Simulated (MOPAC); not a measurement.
# AlSiH3Br2O (SMILES [SiH3][O][Al]([Br])[Br]), step by step, part 2 of 2

MOPAC 23.2.5. The steps go on from the part before.

**5. Base: a transition-state search at PM7 (run 4)**

Contents of job.mop:

```
PM7 GNORM=0.1 TS CYCLES=150 AUX(PRECISION=9) THREADS=1
AlBr2H3OSi ts

Si     0.276564 1    -0.498142 1     1.408475 1
O     -0.372694 1     0.131658 1    -0.041108 1
Al    -0.236753 1     0.940346 1    -1.563911 1
Br    -1.962786 1     1.170719 1    -2.697648 1
Br     1.708057 1     1.562348 1    -1.981356 1
H     -1.315060 1    -0.373718 1     0.656706 1
H      0.560556 1     0.522582 1     2.381755 1
H      0.991997 1    -1.731857 1     1.235732 1
```

On the command line:

```console
$ mopac job.mop
```

job.out, cut to the lines that bear on the results:

```text
MOPAC v23.2.5
PM7 CALCULATION RESULTS
[...]
 *  GNORM      - EXIT WHEN GRADIENT NORM DROPS BELOW 0.100
[...]
           Empirical Formula: H3 O Si Al Br2  =     8 atoms
      MOLECULAR POINT GROUP   :   Cs
[...]
 CYCLE:     1 TIME:   0.422 TIME LEFT:  2.00D  GRAD.:    22.409 HEAT: -109.9204
[...]
 CYCLE:    22 TIME:   0.012 TIME LEFT:  2.00D  GRAD.:     0.074 HEAT: -110.2903
[...]
     SCF FIELD WAS ACHIEVED
[...]
          FINAL HEAT OF FORMATION =       -110.29032 KCAL/MOL =    -461.45471 KJ/MOL
          COSMO AREA              =        171.45 SQUARE ANGSTROMS
          COSMO VOLUME            =        170.41 CUBIC ANGSTROMS
          GRADIENT NORM           =          0.07439          =       0.02630 PER ATOM
          IONIZATION POTENTIAL    =          8.107321 EV
          HOMO LUMO ENERGIES (EV) =         -8.107 -0.130
          NO. OF FILLED LEVELS    =         15
          MOLECULAR WEIGHT        =        233.8981         POINT GROUP:  Cs
[...]
              NET ATOMIC CHARGES AND DIPOLE CONTRIBUTIONS
  ATOM NO.   TYPE          CHARGE      No. of ELECS.   s-Pop       p-Pop       d-Pop
    1         Si          -0.208351        4.2084     0.85146     3.19134     0.16555
    2          O          -0.550453        6.5505     1.63576     4.91469
    3         Al           0.227384        2.7726     0.20998     1.65466     0.90798
    4         Br           0.011162        6.9888     1.79929     5.18739     0.00216
    5         Br           0.057059        6.9429     1.79124     5.14957     0.00212
    6          H           0.462369        0.5376     0.53763
    7          H           0.000415        0.9996     0.99958
    8          H           0.000414        0.9996     0.99959
 DIPOLE           X         Y         Z       TOTAL
 POINT-CHG.    -2.207     1.226    -3.177     4.058
 HYBRID         1.188     0.103     0.230     1.215
 SUM           -1.019     1.329    -2.947     3.389
[...]
 * JOB ENDED NORMALLY *
[...]
```

Run time: 1.7 s. Hardware: 1 thread of Arm Neoverse N1, shared host.

Step by step:

```
step  energy from the first frame kept (eV)  largest force (eV/Å)
   0                                 0.0000                0.6135
   1                                 0.0121                0.0612
   2                                 0.0068                0.0720
   3                                 0.0015                0.0768
   4                                -0.0063                0.1049
   5                                -0.0102                0.1766
   6                                -0.0120                0.3426
   7                                -0.0144                0.2444
   8                                -0.0150                0.1464
   9                                -0.0157                0.0635
  10                                -0.0160                0.0171
  11                                -0.0160                0.0408
  12                                -0.0160                0.0086
  13                                -0.0157                0.0932
  14                                -0.0156                0.0468
  15                                -0.0159                0.0574
  16                                -0.0160                0.0344
  17                                -0.0160                0.0156
  18                                -0.0159                0.0597
  19                                -0.0160                0.0386
  20                                -0.0160                0.0047
  21                                -0.0160                0.0016
```

After the run. Bond lengths: Si1–O2 1.727 Å, O2–Al3 1.737 Å, Al3–Br4 2.090 Å, Al3–Br5 2.077 Å, Si1–H7 1.431 Å, Si1–H8 1.431 Å. Angles: Si1–O2–Al3 171.8°, O2–Al3–Br4 115.7°, O2–Al3–Br5 119.3°, Br4–Al3–Br5 125.0°, O2–Si1–H7 112.9°, O2–Si1–H8 112.8°, H7–Si1–H8 129.4°. A long bond or contact: Si1–H6 1.805 Å.

**6. Base: the harmonic vibrations at PM7 (run 5)**

Contents of albr2h3osi.mop:

```
FORCE THERMO PM7 AUX(PRECISION=6) THREADS=1


Si     0.041539 1    -0.605421 1     1.533486 1
O     -0.148622 1     0.154513 1    -0.005855 1
Al    -0.096816 1     0.960653 1    -1.543293 1
Br    -1.921134 1     1.105815 1    -2.551838 1
Br     1.714176 1     1.698028 1    -2.242255 1
H     -1.270228 1    -0.244172 1     0.347067 1
H      0.138331 1     0.333822 1     2.608874 1
H      0.567898 1    -1.932643 1     1.435945 1
```

On the command line:

```console
$ mopac albr2h3osi.mop
```

albr2h3osi.out, cut to the lines that bear on the results:

```text
MOPAC v23.2.5
PM7 CALCULATION RESULTS
[...]
           Empirical Formula: H3 O Si Al Br2  =     8 atoms
      MOLECULAR POINT GROUP   :   Cs
[...]
 DIPOLE           X         Y         Z       TOTAL
 POINT-CHG.     3.614    -1.846    -0.010     4.058
 HYBRID        -0.291     1.179     0.008     1.215
 SUM            3.323    -0.667    -0.002     3.389
          GRADIENT NORM =   0.09349
[...]
         ENERGY IS NOT MEANINGFULL. ZERO POINT ENERGY PRINTED
[...]
 FREQUENCY         -1333.83         Si1 -- H 6         -51.1% (-88.8%)     45.4%
[...]
 FREQUENCY            16.85         Si1 -- H 8         +27.1% (999.0%)      9.8%
[...]
 FREQUENCY          1005.17         O 2 -- Al3         +38.7% ( 93.9%)     99.8%
[...]
 FREQUENCY          2032.19         Si1 -- H 6         +50.1% ( 98.1%)     77.6%
[...]
 FREQUENCY          2372.03         Si1 -- H 8         +49.8% ( 70.4%)     97.9%
[...]
 FREQUENCY          2405.17         Si1 -- H 7         +49.7% ( 71.0%)     98.9%
[...]
   TEMP. (K)   PARTITION FUNCTION   H.O.F.    ENTHALPY  HEAT CAPACITY ENTROPY
                                   KCAL/MOL   CAL/MOLE    CAL/K/MOL  CAL/K/MOL
 298.00  VIB.     0.1782D+04                  3658.2270    20.2217    27.1508
         ROT.     0.1427D+07                   888.2803     2.9808    31.1423
         INT.     0.2543D+10                  4546.5073    23.2025    58.2931
         TRA.     0.3458D+28                  1480.4672     4.9680    42.2486
         TOT.                     -110.290    6026.9744    28.1705   100.5417
 200.00  VIB.     0.2054D+03                  1867.6368    16.0429    19.9200
         ROT.     0.7849D+06                   596.1613     2.9808    29.9536
[...]
           FORCE CONSTANT IN CARTESIAN COORDINATES (Millidynes/A)
    ATOM   CHEMICAL       X               Y               Z
   NUMBER   SYMBOL  FORCE CONSTANT  FORCE CONSTANT  FORCE CONSTANT
      1      Si        3.835983        0.554510        5.472478
      2       O        7.338110        0.053126        0.494391
      3      Al        5.762769        4.554266        0.631054
      4      Br        1.276153        2.539978        0.061550
      5      Br        0.587977        3.359342        0.061917
      6       H       -0.578694        2.091051        0.055785
      7       H        0.697824        0.193933        2.704675
      8       H        0.701134        0.216403        2.678895
[...]
 * JOB ENDED NORMALLY *
[...]
```

Wall time 3 s (1 thread of Arm Neoverse N1, shared host).

**7. Base: the intrinsic reaction coordinate at PM7 (path step 0.1 angstrom) (run 6)**

Contents of mol.mop:

```
PM7 CYCLES=60 X-PRIORITY=0.1 IRC=1* CHARGE=0 AUX(PRECISION=6) THREADS=1
job AlBr2H3OSi

Si     0.041539 1    -0.605421 1     1.533486 1
O     -0.148622 1     0.154513 1    -0.005855 1
Al    -0.096816 1     0.960653 1    -1.543293 1
Br    -1.921134 1     1.105815 1    -2.551838 1
Br     1.714176 1     1.698028 1    -2.242255 1
H     -1.270228 1    -0.244172 1     0.347067 1
H      0.138331 1     0.333822 1     2.608874 1
H      0.567898 1    -1.932643 1     1.435945 1
```

On the command line:

```console
$ mopac mol.mop
```

mol.out:

```text
MOPAC v23.2.5
PM7 CALCULATION RESULTS

 *  PM7        - The PM7 Hamiltonian to be used
 *
 *
 *
 *                 CHARGE ON SYSTEM = 0
 *
 *
 *
 *  IRC=N      - INTRINSIC REACTION COORDINATE  1 DEFINED
 *  THREADS=1  - MULTI-THREADING NOT USED
 *  CYCLES=    - DO A MAXIMUM OF 60 STEPS
 *  AUX        - OUTPUT AUXILIARY INFORMATION
 *  X-PRIOR    - GEOMETRY CHANGES TAKE PRIORITY IN DRC
PM7 CYCLES=60 X-PRIORITY=0.1 IRC=1* CHARGE=0 AUX(PRECISION=6) THREADS=1
 job AlBr2H3OSi

   ATOM   CHEMICAL          X               Y               Z
  NUMBER   SYMBOL      (ANGSTROMS)     (ANGSTROMS)     (ANGSTROMS)

     1      Si          0.04153900  *  -0.60542100  *   1.53348600  *
     2       O         -0.14862200  *   0.15451300  *  -0.00585500  *
     3      Al         -0.09681600  *   0.96065300  *  -1.54329300  *
     4      Br         -1.92113400  *   1.10581500  *  -2.55183800  *
     5      Br          1.71417600  *   1.69802800  *  -2.24225500  *
     6       H         -1.27022800  *  -0.24417200  *   0.34706700  *
     7       H          0.13833100  *   0.33382200  *   2.60887400  *
     8       H          0.56789800  *  -1.93264300  *   1.43594500  *

          CARTESIAN COORDINATES

    NO.       ATOM           X           Y           Z

     1        Si          0.0415     -0.6054      1.5335
     2         O         -0.1486      0.1545     -0.0059
     3        Al         -0.0968      0.9607     -1.5433
     4        Br         -1.9211      1.1058     -2.5518
     5        Br          1.7142      1.6980     -2.2423
     6         H         -1.2702     -0.2442      0.3471
     7         H          0.1383      0.3338      2.6089
     8         H          0.5679     -1.9326      1.4359

           Empirical Formula: H3 O Si Al Br2  =     8 atoms

      MOLECULAR POINT GROUP   :   Cs

      RHF CALCULATION, NO. OF DOUBLY OCCUPIED LEVELS = 15

 ALL CONVERGERS ARE NOW FORCED ON
 SHIFT=10, PULAY ON, CAMP-KING ON
 AND ITERATION COUNTER RESET

          HEAT OF FORMATION =    -110.290322 KCALS/MOLE
 DIPOLE           X         Y         Z       TOTAL
 POINT-CHG.     3.614    -1.846    -0.010     4.058
 HYBRID        -0.291     1.179     0.008     1.215
 SUM            3.323    -0.667    -0.002     3.389

          GRADIENT NORM =   0.10008

          TIME FOR SCF CALCULATION =    1.15

          TIME FOR DERIVATIVES     =    0.01

          MOLECULAR WEIGHT =  233.90

          ESTIMATED TIME TO COMPLETE CALCULATION =       55.50 SECONDS

    FOR POINT-GROUP Cs   THERE ARE   2 UNIQUE SYMMETRY FUNCTIONS.

 STEP:   1 TIME =     0.02 SECS, INTEGRAL =      0.02 TIME LEFT: 172798.82
 STEP:   2 TIME =     0.02 SECS, INTEGRAL =      0.04 TIME LEFT: 172798.81
 STEP:   3 TIME =     0.02 SECS, INTEGRAL =      0.05 TIME LEFT: 172798.79
 STEP:   4 TIME =     0.02 SECS, INTEGRAL =      0.07 TIME LEFT: 172798.78
 STEP:   5 TIME =     0.02 SECS, INTEGRAL =      0.08 TIME LEFT: 172798.76
 STEP:   6 TIME =     0.02 SECS, INTEGRAL =      0.10 TIME LEFT: 172798.75
 STEP:   7 TIME =     0.02 SECS, INTEGRAL =      0.11 TIME LEFT: 172798.73
 STEP:   8 TIME =     0.02 SECS, INTEGRAL =      0.13 TIME LEFT: 172798.71
 STEP:   9 TIME =     0.02 SECS, INTEGRAL =      0.15 TIME LEFT: 172798.70
 STEP:  10 TIME =     0.02 SECS, INTEGRAL =      0.16 TIME LEFT: 172798.68
 STEP:  11 TIME =     0.02 SECS, INTEGRAL =      0.18 TIME LEFT: 172798.66
 STEP:  12 TIME =     0.02 SECS, INTEGRAL =      0.20 TIME LEFT: 172798.64
 STEP:  13 TIME =     0.02 SECS, INTEGRAL =      0.21 TIME LEFT: 172798.63
 STEP:  14 TIME =     0.03 SECS, INTEGRAL =      0.25 TIME LEFT: 172798.60
 STEP:  15 TIME =     0.02 SECS, INTEGRAL =      0.27 TIME LEFT: 172798.58
 STEP:  16 TIME =     0.02 SECS, INTEGRAL =      0.28 TIME LEFT: 172798.56
 STEP:  17 TIME =     0.02 SECS, INTEGRAL =      0.30 TIME LEFT: 172798.55
 STEP:  18 TIME =     0.02 SECS, INTEGRAL =      0.31 TIME LEFT: 172798.53
 STEP:  19 TIME =     0.02 SECS, INTEGRAL =      0.33 TIME LEFT: 172798.52
 STEP:  20 TIME =     0.02 SECS, INTEGRAL =      0.34 TIME LEFT: 172798.50
 STEP:  21 TIME =     0.02 SECS, INTEGRAL =      0.36 TIME LEFT: 172798.48
 STEP:  22                       INTEGRAL =      0.36 TIME LEFT: 172798.48
 STEP:  23                       INTEGRAL =      0.36 TIME LEFT: 172798.48
 STEP:  24                       INTEGRAL =      0.36 TIME LEFT: 172798.48
           INITIAL VELOCITY IN DRC (Angstroms/Femtosecond)
        -0.02762         0.02246        -0.00019
        -0.01192        -0.04321         0.00047
         0.01430         0.00283        -0.00002
        -0.00124         0.00024        -0.00002
        -0.00061        -0.00054        -0.00001
         0.67578         0.19174        -0.00142
         0.02369        -0.09198        -0.03191
         0.02368        -0.09130         0.03399

 GEOMETRY PRIORITY, STEP = 0.1000 ANGSTROMS

     POINT   POTENTIAL  +  ENERGY LOST   =   TOTAL      ERROR    REF%   MOVEMENT
       1    -110.29032      0.00000       -110.29032   0.00000     1   %  0.0000
      50    -110.69647      0.37847       -110.31800  -0.00880     2   %  0.1000
      99    -111.73628      1.40847       -110.32782  -0.01862     3   %  0.2000
     138    -113.13095      2.79528       -110.33567  -0.02647     4   %  0.2999
     165    -114.63769      4.29672       -110.34097  -0.03177     5   %  0.3997
     182    -116.07241      5.72948       -110.34293  -0.03373     6   %  0.4991
     197    -117.28279      6.93856       -110.34423  -0.03503     7   %  0.5949
     211    -118.32920      7.98612       -110.34308  -0.03388     8   %  0.6972
     225    -119.06899      8.72865       -110.34033  -0.03113     9   %  0.7925
     241    -119.66437      9.32777       -110.33660  -0.02740    10   %  0.8950
     261    -120.13593      9.80299       -110.33294  -0.02374    11   %  0.9904
     282    -120.59759     10.26848       -110.32912  -0.01992    12   %  1.0672
     293    -120.98650     10.65903       -110.32747  -0.01828    13   %  1.0873
     296    -121.22604     10.89681       -110.32923  -0.02004    14   %  1.0821
     311    -121.41302     11.07748       -110.33554  -0.02634    15   %  1.0734
     331    -121.58214     11.25487       -110.32727  -0.01807    16   %  1.0694
     347    -121.72704     11.42198       -110.30506   0.00414    17   %  1.0718
     375    -121.87590     11.60813       -110.26777   0.04143    18   %  1.0845
     402    -122.01329     11.79338       -110.21991   0.08929    19   %  1.1083
     431    -122.14863     11.96126       -110.18737   0.12183    20   %  1.1454
     461    -122.28176     12.14348       -110.13828   0.17092    21   %  1.1949
     491    -122.41394     12.31740       -110.09655   0.21265    22   %  1.2548
     525    -122.54379     12.52391       -110.01988   0.28932    23   %  1.3222
     559    -122.66968     12.69522       -109.97446   0.33474    24   %  1.3947
     601    -122.79441     12.87715       -109.91727   0.39193    25   %  1.4706
     641    -122.91604     13.06472       -109.85131   0.45788    26   %  1.5498
     675    -123.02324     13.21974       -109.80350   0.50570    27   %  1.6231
     719    -123.13631     13.39047       -109.74584   0.56336    28   %  1.7040
     766    -123.25062     13.57570       -109.67491   0.63429    29   %  1.7914
     821    -123.36255     13.76183       -109.60072   0.70848    30   %  1.8772
     869    -123.46649     13.92261       -109.54388   0.76532    31   %  1.9619
     915    -123.55797     14.08524       -109.47272   0.83647    32   %  2.0398
     971    -123.66185     14.27104       -109.39081   0.91839    33   %  2.1316
    1030    -123.75223     14.45457       -109.29766   1.01154    34   %  2.2147
    1078    -123.84166     14.63202       -109.20964   1.09956    35   %  2.3005
    1135    -123.92697     14.84701       -109.07996   1.22924    36   %  2.3858
    1197    -124.00894     15.02103       -108.98791   1.32129    37   %  2.4716
    1258    -124.08722     15.21324       -108.87398   1.43522    38   %  2.5572
    1328    -124.16178     15.39326       -108.76852   1.54067    39   %  2.6427
    1393    -124.23307     15.57245       -108.66063   1.64857    40   %  2.7283
    1468    -124.29816     15.75524       -108.54292   1.76628    41   %  2.8117
    1542    -124.35746     15.92924       -108.42822   1.88098    42   %  2.8917
    1622    -124.41783     16.17985       -108.23798   2.07121    43   %  2.9812
    1711    -124.46673     16.36305       -108.10368   2.20552    44   %  3.0655
    1812    -124.52164     16.54490       -107.97674   2.33246    45   %  3.1468
    1923    -124.56740     16.78231       -107.78509   2.52411    46   %  3.2310
    2042    -124.60763     17.02111       -107.58652   2.72267    47   %  3.3144
    2178    -124.64249     17.26790       -107.37459   2.93461    48   %  3.3977
    2348    -124.67212     17.58089       -107.09123   3.21797    49   %  3.4806
    2557    -124.69563     17.93290       -106.76273   3.54647    50   %  3.5630

 IRC CALCULATION COMPLETE
           INITIAL VELOCITY IN DRC (Angstroms/Femtosecond)
         0.02762        -0.02246         0.00019
         0.01192         0.04321        -0.00047
        -0.01430        -0.00283         0.00002
         0.00124        -0.00024         0.00002
         0.00061         0.00054         0.00001
        -0.67578        -0.19174         0.00142
        -0.02369         0.09198         0.03191
        -0.02368         0.09130        -0.03399

 ALL CONVERGERS ARE NOW FORCED ON
 SHIFT=10, PULAY ON, CAMP-KING ON
 AND ITERATION COUNTER RESET

 GEOMETRY PRIORITY, STEP = 0.1000 ANGSTROMS

     POINT   POTENTIAL  +  ENERGY LOST   =   TOTAL      ERROR    REF%   MOVEMENT
       1    -110.29032      0.00000       -110.29032   0.00000     1   %  0.0000
      53    -110.77047      0.45078       -110.31969  -0.00945     2   %  0.1000
     112    -112.30314      1.97136       -110.33178  -0.02154     3   %  0.2000
     169    -114.92117      4.57787       -110.34330  -0.03306     4   %  0.3000
     220    -118.51832      8.16464       -110.35368  -0.04344     5   %  0.4000
     264    -122.88291     12.52049       -110.36242  -0.05217     6   %  0.5000
     298    -127.75381     17.38472       -110.36910  -0.05885     7   %  0.5999
     320    -132.74904     22.37589       -110.37315  -0.06290     8   %  0.6974
     330    -138.02427     27.65233       -110.37194  -0.06169     9   %  0.7997
     348    -143.04137     32.67330       -110.36807  -0.05783    10   %  0.8994
     372    -147.81380     37.45063       -110.36317  -0.05293    11   %  0.9990
     399    -152.27449     41.91668       -110.35781  -0.04756    12   %  1.0984
     427    -156.38867     46.03641       -110.35226  -0.04202    13   %  1.1975
     455    -160.14400     49.79732       -110.34668  -0.03644    14   %  1.2962
     483    -163.54224     53.20107       -110.34116  -0.03092    15   %  1.3946
     510    -166.59320     56.25744       -110.33576  -0.02551    16   %  1.4925
     537    -169.31110     58.98060       -110.33050  -0.02025    17   %  1.5899
     562    -171.71184     61.38644       -110.32539  -0.01515    18   %  1.6866
     587    -173.81203     63.49158       -110.32045  -0.01021    19   %  1.7827
     612    -175.62800     65.31233       -110.31567  -0.00543    20   %  1.8781
     635    -177.17554     66.86449       -110.31105  -0.00080    21   %  1.9726
     658    -178.47040     68.16382       -110.30658   0.00366    22   %  2.0663
     680    -179.52801     69.22574       -110.30227   0.00798    23   %  2.1591
     701    -180.36400     70.06589       -110.29811   0.01213    24   %  2.2508
     722    -180.99455     70.70044       -110.29411   0.01614    25   %  2.3413
     742    -181.43661     71.14634       -110.29027   0.01998    26   %  2.4305
     761    -181.71008     71.42348       -110.28660   0.02364    27   %  2.5176
     779    -181.84942     71.56584       -110.28358   0.02667    28   %  2.5971
     818    -181.95838     71.71660       -110.24179   0.06846    29   %  2.6510
     915    -182.00936     71.91197       -110.09739   0.21286    30   %  2.6779

 IRC CALCULATION COMPLETE

 *                    *
 * JOB ENDED NORMALLY *
 *                    *

 TOTAL JOB TIME:            32.56 SECONDS

 == MOPAC DONE ==
```

Wall time 33 s (1 thread of Arm Neoverse N1, shared host).

Steps, from the record of the run:

```
step  energy from the first frame kept (eV)
   0                                 0.0000
   4                                 0.0056
   8                                 0.0147
  12                                 0.0264
  16                                 0.0409
  20                                 0.0578
  24                                 0.0772
  28                                 0.0990
  32                                 0.1223
  36                                 0.1505
  40                                 0.2182
  44                                 0.3740
  48                                 0.6071
  52                                 0.4239
  56                                -0.3492
  60                                -1.1959
  64                                -1.8168
  68                                -2.2086
  72                                -2.4140
  76                                -2.4784
  78                                -2.4853
```

**8. Outcome**

What follows sums up all 2 parts.

| quantity | value |
| --- | --- |
| run 1, PM7: dipole moment | 1.26 D |
| run 1, PM7: HOMO energy | -9.73 eV |
| run 1, PM7: LUMO energy | 0.54 eV |
| run 1, PM7: HOMO–LUMO gap | 10.27 eV |
| run 1, PM7: heat of formation | -182.0 kcal/mol |
| base, run 2: dipole moment | 6.96 D |
| base, run 2: HOMO energy | -7.39 eV |
| base, run 2: LUMO energy | -0.58 eV |
| base, run 2: HOMO–LUMO gap | 6.82 eV |
| base, run 2: heat of formation | -124.7 kcal/mol |
| run 3, PM7: dipole moment | 2.77 D |
| run 3, PM7: HOMO energy | -8.23 eV |
| run 3, PM7: LUMO energy | 0.11 eV |
| run 3, PM7: HOMO–LUMO gap | 8.34 eV |
| run 3, PM7: heat of formation | -109.9 kcal/mol |
| run 3, PM7: largest force on an atom | 0.183 eV/Å |
| base, run 4: dipole moment | 3.39 D |
| base, run 4: HOMO energy | -8.11 eV |
| base, run 4: LUMO energy | -0.13 eV |
| base, run 4: HOMO–LUMO gap | 7.98 eV |
| base, run 4: heat of formation | -110.3 kcal/mol |
| base, run 5: heat of formation | -110.3 kcal/mol |
| base, run 5: lowest harmonic wavenumber | 1334i cm⁻¹ (imaginary) |
| base, run 5: highest harmonic wavenumber | 2405 cm⁻¹ |
| base, run 6: heat of formation | -110.3 kcal/mol |

In words: The optimisation (run 1, PM7) took 39 steps and changed the energy by -2.764 eV. The optimisation (base, run 2) took 120 steps and changed the energy by -2.392 eV. 1 mode is imaginary (lowest 1334i cm⁻¹): a first-order saddle point.
